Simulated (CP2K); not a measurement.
# BBrCl2 (bromodichloroborane) at PBE0/TZV2P-MOLOPT-PBE0-GTH (core potential)

Aim: the vertical ionisation energy of BBrCl2 (bromodichloroborane) at PBE0/TZV2P-MOLOPT-PBE0-GTH (core potential), from 2 runs. 

The calculation is run with CP2K 2026.2.

### 1 Starting point

BBrCl2: 4 atoms, total charge 0, spin state singlet. SMILES: `ClB(Cl)Br`. Geometry: relaxed at PBE0-D4/def2-TZVP.

Bond lengths: Cl1–B2 1.735 Å, B2–Cl3 1.735 Å, B2–Br4 1.901 Å. Angles: Cl1–B2–Cl3 120.1°, Cl1–B2–Br4 119.9°, Cl3–B2–Br4 119.9°.

### 2 A single-point energy at PBE0/TZV2P-MOLOPT-PBE0-GTH (core potential)

Contents of mol.inp:

```
&FORCE_EVAL
 METHOD QUICKSTEP
 &DFT
  BASIS_SET_FILE_NAME BASIS_MOLOPT_UZH
  BASIS_SET_FILE_NAME BASIS_ADMM_UZH
  POTENTIAL_FILE_NAME POTENTIAL_UZH
  # Quickstep
  &QS
   METHOD GPW
   EPS_DEFAULT 1.0E-10
  &END QS
  &MGRID
   CUTOFF 400
   REL_CUTOFF 50
   NGRIDS 4
  &END MGRID
  # no periodic images
  &POISSON
   PERIODIC NONE
   POISSON_SOLVER MULTIPOLE
  &END POISSON
  # SCF settings
  &SCF
   SCF_GUESS ATOMIC
   EPS_SCF 1.0E-06
   MAX_SCF 150
   ADDED_MOS 5
   &DIAGONALIZATION
    ALGORITHM STANDARD
   &END DIAGONALIZATION
   &MIXING
    METHOD DIRECT_P_MIXING
    ALPHA 0.4
   &END MIXING
  &END SCF
  # exchange and correlation
  &XC
   &XC_FUNCTIONAL
    &PBE
     SCALE_X 0.75
     SCALE_C 1.0
    &END PBE
   &END XC_FUNCTIONAL
   # exact exchange
   &HF
    FRACTION 0.25
    &SCREENING
     EPS_SCHWARZ 1.0E-09
    &END SCREENING
    &MEMORY
     MAX_MEMORY 1050
    &END MEMORY
   &END HF
  &END XC
  &AUXILIARY_DENSITY_MATRIX_METHOD
   ADMM_TYPE ADMMS
   EXCH_CORRECTION_FUNC PBEX
  &END AUXILIARY_DENSITY_MATRIX_METHOD
  # extra output
  &PRINT
   &MOMENTS
    PERIODIC F
    REFERENCE COM
    MAX_MOMENT 1
   &END MOMENTS
   &MO ON
    ENERGIES T
    OCCUPATION_NUMBERS T
    NDIGITS 6
    &EACH
     QS_SCF 0
    &END EACH
    ADD_LAST NUMERIC
   &END MO
   &HIRSHFELD OFF
   &END HIRSHFELD
  &END PRINT
 &END DFT
 &SUBSYS
  &CELL
   ABC 8.6 9.7 9.7
   PERIODIC NONE
  &END CELL
  &COORD
   SCALED T
   Cl   0.59245349   0.60412887   0.63909278
   B    0.52909302   0.53154124   0.48561856
   Cl   0.57643023   0.36235567   0.44564948
   Br   0.40754651   0.63764433   0.36090722
  &END COORD
  &KIND Cl
   BASIS_SET ORB TZV2P-MOLOPT-PBE0-GTH-q7
   BASIS_SET AUX_FIT admm-tzp-q7
   POTENTIAL GTH-PBE0-q7
  &END KIND
  &KIND B
   BASIS_SET ORB TZV2P-MOLOPT-PBE0-GTH-q3
   BASIS_SET AUX_FIT admm-tzp-q3
   POTENTIAL GTH-PBE0-q3
  &END KIND
  &KIND Br
   BASIS_SET ORB TZV2P-MOLOPT-PBE0-GTH-q7
   BASIS_SET AUX_FIT admm-tzp-q7
   POTENTIAL GTH-PBE0-q7
  &END KIND
 &END SUBSYS
&END FORCE_EVAL
&GLOBAL
 PROJECT_NAME mol
 RUN_TYPE ENERGY
 PRINT_LEVEL MEDIUM
&END GLOBAL
```

On the command line:

```sh
OMP_NUM_THREADS=1 cp2k.psmp mol.inp > mol.out
```

Output:

```text
CP2K| version string:                                       CP2K version 2026.2
[...]
 GLOBAL| Method name                                                        CP2K
[...]
 GLOBAL| Run type                                                         ENERGY
[...]
 DFT| Spin restricted Kohn-Sham (RKS) calculation                            RKS
 DFT| Multiplicity                                                             1
[...]
 DFT| Charge                                                                   0
[...]
 FUNCTIONAL| PBE:
 QS| Method:                                                                 GPW
[...]
 QS| Density cutoff [a.u.]:                                                200.0
[...]
 QS| Relative density cutoff [a.u.]:                                        25.0
[...]
                             - Atoms:                                          4
[...]
                             - Spherical basis functions:                    116
[...]
 Number of electrons:                                                         24
[...]
     1 P_Mix/Diag. 0.40E+00    3.0     3.10217793       -44.4787357105 -4.45E+01
[...]
    15 DIIS/Diag.  0.84E-06    2.1     0.00000086       -46.3848876885 -2.39E-12
  *** SCF run converged in    15 steps ***
[...]
  Overlap energy of the core charge distribution:               0.00000023730102
  Self energy of the core charge distribution:               -101.53308724340140
  Core Hamiltonian energy:                                     23.64967477548909
  Hartree energy:                                              40.99958919103266
  Exchange-correlation energy:                                 -7.33557300232974
  Hartree-Fock Exchange energy:                                -2.16549164663960
  Total energy:                                               -46.38488768854796
[...]
                     Mulliken Population Analysis
 #  Atom  Element  Kind  Atomic population                           Net charge
       1     Cl       1          7.159624                             -0.159624
       2     B        2          2.573874                              0.426126
       3     Cl       1          7.159091                             -0.159091
       4     Br       3          7.107411                             -0.107411
 # Total charge                             24.000000                 -0.000000
[...]
  Dipole moment [Debye]
    X=  0.2970283E-01 Y= -0.3872856E-01 Z=  0.3795968E-01  Total=      0.0618312
 ENERGY| Total FORCE_EVAL ( QS ) energy [hartree]            -46.384887688547963
[...]
```

It took 32 s on 1 thread of Arm Neoverse V1, shared host; peak memory 0.79 GiB.

### 3 The doublet cation

Contents of calc.inp:

```
&FORCE_EVAL
  METHOD QS
  &DFT
    BASIS_SET_FILE_NAME BASIS_MOLOPT_UZH
    BASIS_SET_FILE_NAME BASIS_ADMM_UZH
    POTENTIAL_FILE_NAME POTENTIAL_UZH
    CHARGE 1
    MULTIPLICITY 2
    UKS T
    &QS
      METHOD GPW
      EPS_DEFAULT 1.0E-10
    &END QS
    &MGRID
      CUTOFF 400
      REL_CUTOFF 50
      NGRIDS 4
    &END MGRID
    &POISSON
      PERIODIC NONE
      POISSON_SOLVER MULTIPOLE
    &END POISSON
    &SCF
      SCF_GUESS ATOMIC
      EPS_SCF 1.0E-06
      MAX_SCF 30
      &OT
        MINIMIZER DIIS
        PRECONDITIONER FULL_ALL
      &END OT
      &OUTER_SCF
        EPS_SCF 1.0E-06
        MAX_SCF 5
      &END OUTER_SCF
    &END SCF
    &XC
      &XC_FUNCTIONAL
        &PBE
          SCALE_X 0.75
          SCALE_C 1.0
        &END PBE
      &END XC_FUNCTIONAL
      &HF
        FRACTION 0.25
        &SCREENING
          EPS_SCHWARZ 1.0E-09
        &END SCREENING
        &MEMORY
          MAX_MEMORY 1050
        &END MEMORY
      &END HF
    &END XC
    &AUXILIARY_DENSITY_MATRIX_METHOD
      ADMM_TYPE ADMMS
      EXCH_CORRECTION_FUNC PBEX
    &END AUXILIARY_DENSITY_MATRIX_METHOD
    &PRINT
      &MOMENTS
        PERIODIC F
        REFERENCE COM
        MAX_MOMENT 1
      &END MOMENTS
      &MO_CUBES
        NLUMO 1
        NHOMO -1
        WRITE_CUBE F
      &END MO_CUBES
      &HIRSHFELD OFF
      &END HIRSHFELD
    &END PRINT
  &END DFT
  &SUBSYS
    &CELL
      ABC 8.6 9.7 9.7
      PERIODIC NONE
    &END CELL
    &COORD
      Cl     0.582100     0.666000     1.510800
      B      0.037200    -0.038100     0.022100
      Cl     0.444300    -1.679200    -0.365600
      Br    -1.008100     0.991100    -1.187600
    &END COORD
    &TOPOLOGY
      &CENTER_COORDINATES
      &END CENTER_COORDINATES
    &END TOPOLOGY
    &KIND Cl
      BASIS_SET ORB TZV2P-MOLOPT-PBE0-GTH-q7
      BASIS_SET AUX_FIT admm-tzp-q7
      POTENTIAL GTH-PBE0-q7
    &END KIND
    &KIND B
      BASIS_SET ORB TZV2P-MOLOPT-PBE0-GTH-q3
      BASIS_SET AUX_FIT admm-tzp-q3
      POTENTIAL GTH-PBE0-q3
    &END KIND
    &KIND Br
      BASIS_SET ORB TZV2P-MOLOPT-PBE0-GTH-q7
      BASIS_SET AUX_FIT admm-tzp-q7
      POTENTIAL GTH-PBE0-q7
    &END KIND
  &END SUBSYS
&END FORCE_EVAL

&GLOBAL
  PROJECT_NAME calc
  RUN_TYPE ENERGY
  PRINT_LEVEL MEDIUM
&END GLOBAL
```

On the command line:

```sh
OMP_NUM_THREADS=1 cp2k.psmp -i calc.inp > calc.out 2>&1
```

Output:

```text
CP2K| version string:                                       CP2K version 2026.2
[...]
 GLOBAL| Method name                                                        CP2K
[...]
 GLOBAL| Run type                                                         ENERGY
[...]
 DFT| Spin unrestricted (spin-polarized) Kohn-Sham calculation               UKS
 DFT| Multiplicity                                                             2
[...]
 DFT| Charge                                                                   1
[...]
 FUNCTIONAL| PBE:
 QS| Method:                                                                 GPW
[...]
 QS| Density cutoff [a.u.]:                                                200.0
[...]
 QS| Relative density cutoff [a.u.]:                                        25.0
[...]
                             - Atoms:                                          4
[...]
                             - Spherical basis functions:                    116
[...]
 Number of electrons:                                                         12
[...]
     1 OT DIIS     0.15E+00    6.2     0.06679999       -44.1292714136 -4.41E+01
[...]
    11 OT DIIS     0.15E+00    4.9     0.00000085       -45.9884281395 -2.36E-09
  *** SCF run converged in    11 steps ***
[...]
  Overlap energy of the core charge distribution:               0.00000023730100
  Self energy of the core charge distribution:               -101.53308724340140
  Core Hamiltonian energy:                                     23.30268574041182
  Hartree energy:                                              41.38865045761943
  Exchange-correlation energy:                                 -7.07243279626461
  Hartree-Fock Exchange energy:                                -2.07424453517586
  Total energy:                                               -45.98842813950964
[...]
                     Mulliken Population Analysis
 #  Atom  Element  Kind  Atomic population (alpha,beta) Net charge  Spin moment
       1     Cl       1         3.560375     3.341940     0.097686     0.218435
       2     B        2         1.276572     1.326502     0.396926    -0.049929
       3     Cl       1         3.560567     3.341165     0.098269     0.219402
       4     Br       3         3.602487     2.990394     0.407119     0.612093
 # Total charge and spin       12.000000    11.000000     1.000000     1.000000
[...]
  Dipole moment [Debye]
    X=  0.1729371E+00 Y= -0.1845817E+00 Z=  0.2121773E+00  Total=      0.3301467
[...]
 HOMO - LUMO gap [eV] :    2.157772
 ENERGY| Total FORCE_EVAL ( QS ) energy [hartree]            -45.988428139509637
[...]
```

Wall time 3.6 min (1 thread of Arm Neoverse V1, shared host); peak memory 1.1 GiB.

### 4 What came out

At PBE0/TZV2P-MOLOPT-PBE0-GTH (core potential):

```
                                          quantity         value
                      singlet BBrCl2: total energy  -46.38489 Eh
                     singlet BBrCl2: dipole moment        0.06 D
                       singlet BBrCl2: HOMO energy      -8.57 eV
                       singlet BBrCl2: LUMO energy      -1.70 eV
                     singlet BBrCl2: HOMO–LUMO gap       6.87 eV
                      doublet cation: total energy  -45.98843 Eh
doublet cation: HOMO energy (highest over α and β)     -15.13 eV
 doublet cation: LUMO energy (lowest over α and β)     -12.97 eV
                              doublet cation: ⟨S²⟩         0.755
vertical ionisation energy (to the doublet cation)     10.788 eV
```

What this shows: Removing an electron at fixed nuclei costs 10.79 eV (249 kcal/mol). The negative HOMO energy of the first species, 8.57 eV, lies 2.22 eV below that difference.
